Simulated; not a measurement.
Debugging a geometry optimisation of CH7FSSi2, SMILES FC[SiH]([SiH3])S (unnamed code's Python interface).

`run_opt.py`:
```python
# -*- coding: utf-8 -*-
"""Relax the CH7FSSi2 molecule."""

from dataclasses import dataclass
import logging
import sys

import dft as az
import numpy as np
import pandas as pd

logging.basicConfig(stream=sys.stdout, format="%(name)s: %(message)s")
log = logging.getLogger("calc")
log.setLevel(logging.INFO)


@dataclass(frozen=True)
class Options:
    basis_set: str = "6-31G*"
    functional: str = "b3lyp"
    dispersion: str = "d3bj"


cfg = Options()

GEOMETRY = """
F    -2.01710    1.01160    0.89230
C    -0.84110    1.50780    0.50050
Si   -0.08010    0.28180   -0.62690
Si    0.24270   -1.69210    0.53350
S     1.88820    1.01030   -1.25040
H    -0.25800    1.70220    1.41100
H    -0.96010    2.47660    0.01010
H    -0.79520    0.09350   -1.86870
H     0.92570   -2.66970   -0.24610
H     0.92600   -1.48940    1.82510
H    -1.16560   -2.29470    0.88620
H     2.21160    0.00700   -2.03270
"""

molecule = az.Crystal.molecule()
for line in GEOMETRY.strip().splitlines():
    symbol, *xyz = line.split()
    molecule = molecule.atom(symbol, [float(v) for v in xyz])

calculation = (
    molecule.calculation()
    .basis(gaussian=cfg.basis_set)
    .functional(cfg.functional, dispersion=cfg.dispersion)
)
symbols = [site.symbol for site in molecule.cartesian_sites]
start = np.array([site.position_ang for site in molecule.cartesian_sites], dtype=float)
def progress(event):
    if event["event"] == "relax_step":
        row = event["data"]
        log.info(f"step {row['step']:3d}  E = {row['lagrangian_ev']:.6f} eV  max force {row['allowed_force_max_ev_ang']:.4f} eV/A")


data = calculation.relax(force_tolerance=0.01, max_steps=30).session().plan().execute(on_event=progress).report
end = np.array(data["positions_ang"])

log.info(f"E = {data['total_energy']:.6f} eV = {data['free_energy_ev'] / 27.211386246:.7f} Ha")
print("converged:", data["converged"], " doubts:", data["published_state_doubts"] or "none")

log.info("final positions (A) and the move of each atom")
for symbol, xyz, old in zip(symbols, end, start):
    log.info(f"{symbol:2s} {xyz[0]:10.5f} {xyz[1]:10.5f} {xyz[2]:10.5f}   {np.linalg.norm(xyz - old):7.4f}")

charges = data["charge_distribution"]
table = pd.DataFrame({"atom": symbols, "mulliken": charges["mulliken_charges_e"], "lowdin": charges["lowdin_charges_e"]})
print(table.round(3).to_string())
print("dipole (e A):", np.round(charges["dipole_moment_e_ang"], 4) + 0.0)
```

```console
$ python run_opt.py
calc: step   1  E = -30459.091013 eV  max force 2.6259 eV/A
calc: step   2  E = -30459.351997 eV  max force 0.9812 eV/A
calc: step   3  E = -30459.449488 eV  max force 0.5251 eV/A
calc: step   4  E = -30459.470583 eV  max force 0.2608 eV/A
calc: step   5  E = -30459.474977 eV  max force 0.0748 eV/A
calc: step   6  E = -30459.476547 eV  max force 0.0224 eV/A
calc: step   7  E = -30459.477723 eV  max force 0.0382 eV/A
calc: step   8  E = -30459.475010 eV  max force 0.1701 eV/A
calc: step   9  E = -30459.478310 eV  max force 0.0076 eV/A
calc: step  10  E = -30459.478611 eV  max force 0.0399 eV/A
calc: step  11  E = -30459.478651 eV  max force 0.0377 eV/A
calc: step  12  E = -30459.478606 eV  max force 0.1095 eV/A
calc: step  13  E = -30459.478844 eV  max force 0.0115 eV/A
calc: step  14  E = -30459.478892 eV  max force 0.0043 eV/A
calc: step  15  E = -30459.478917 eV  max force 0.0072 eV/A
Traceback (most recent call last):
  File "run_opt.py", line 62, in <module>
    log.info(f"E = {data['total_energy']:.6f} eV = {data['free_energy_ev'] / 27.211386246:.7f} Ha")
                    ~~~~^^^^^^^^^^^^^^^^
KeyError: 'total_energy'
$ echo $?
1
```

Find the fault and give the corrected script.


```diff
--- before
+++ after
@@ -58,6 +58,6 @@
 
-data = calculation.relax(force_tolerance=0.01, max_steps=30).session().plan().execute(on_event=progress).report
+data = calculation.relax(force_tolerance=0.01, max_steps=100).session().plan().execute(on_event=progress).report
 end = np.array(data["positions_ang"])
 
-log.info(f"E = {data['total_energy']:.6f} eV = {data['free_energy_ev'] / 27.211386246:.7f} Ha")
+log.info(f"E = {data['free_energy_ev']:.6f} eV = {data['free_energy_ev'] / 27.211386246:.7f} Ha")
 print("converged:", data["converged"], " doubts:", data["published_state_doubts"] or "none")
```

The mended script runs so:

```console
$ python run_opt.py
calc: step   1  E = -30459.091013 eV  max force 2.6259 eV/A
calc: step   2  E = -30459.351997 eV  max force 0.9812 eV/A
calc: step   3  E = -30459.449488 eV  max force 0.5251 eV/A
calc: step   4  E = -30459.470583 eV  max force 0.2608 eV/A
calc: step   5  E = -30459.474977 eV  max force 0.0748 eV/A
calc: step   6  E = -30459.476547 eV  max force 0.0224 eV/A
calc: step   7  E = -30459.477723 eV  max force 0.0382 eV/A
calc: step   8  E = -30459.475010 eV  max force 0.1701 eV/A
calc: step   9  E = -30459.478310 eV  max force 0.0076 eV/A
calc: step  10  E = -30459.478611 eV  max force 0.0399 eV/A
calc: step  11  E = -30459.478651 eV  max force 0.0377 eV/A
calc: step  12  E = -30459.478606 eV  max force 0.1095 eV/A
calc: step  13  E = -30459.478844 eV  max force 0.0115 eV/A
calc: step  14  E = -30459.478892 eV  max force 0.0043 eV/A
calc: step  15  E = -30459.478917 eV  max force 0.0072 eV/A
calc: E = -30459.479191 eV = -1119.3652141 Ha
converged: True  doubts: none
calc: final positions (A) and the move of each atom
calc: F    -1.89897    0.93977    1.10557    0.2542
calc: C    -0.78948    1.55682    0.50118    0.0712
calc: Si   -0.02668    0.25101   -0.66366    0.0718
calc: Si    0.15055   -1.74953    0.53888    0.1087
calc: S     1.90690    1.06029   -1.24370    0.0538
calc: H    -0.09047    1.86489    1.28798    0.2640
calc: H    -1.13427    2.45552   -0.02355    0.1786
calc: H    -0.90403    0.09073   -1.85630    0.1096
calc: H     1.03844   -2.70485   -0.18084    0.1349
calc: H     0.73919   -1.46041    1.87380    0.1952
calc: H    -1.18416   -2.37956    0.72055    0.1870
calc: H     2.26999    0.02022   -2.02601    0.0602
   atom  mulliken  lowdin
0     F    -0.308  -0.067
1     C    -0.146  -0.219
2    Si     0.332   0.048
3    Si     0.171   0.142
4     S    -0.295  -0.076
5     H     0.164   0.129
6     H     0.167   0.128
7     H    -0.047  -0.053
8     H    -0.058  -0.048
9     H    -0.050  -0.040
10    H    -0.048  -0.041
11    H     0.117   0.097
dipole (e A): [ 0.0628 -0.0446 -0.1378]
```

What to keep in mind:
- Total energies depend on the basis set; only differences at equal settings carry meaning.
- The end point is the stationary point reached from this start; no frequency run checks that it is a minimum, and the basis set is modest.
- The Löwdin charges here are taken after orthogonalising the functions within each atom; they differ from plain Löwdin charges, and their signs can be unphysical.
- b3lyp holds the VWN-RPA fit, as in Gaussian; the form of ORCA and Turbomole is b3lyp5.
- It ran for 2.5 min on 1 thread of AMD EPYC 7R43 64-Core Processor (Zen 3), with other jobs on the host, peak memory 0.34 GiB.

(A comment or docstring line of the script was reworded after the run, the code is as it ran; lines on the test bed's own set-up are left out of the output.)
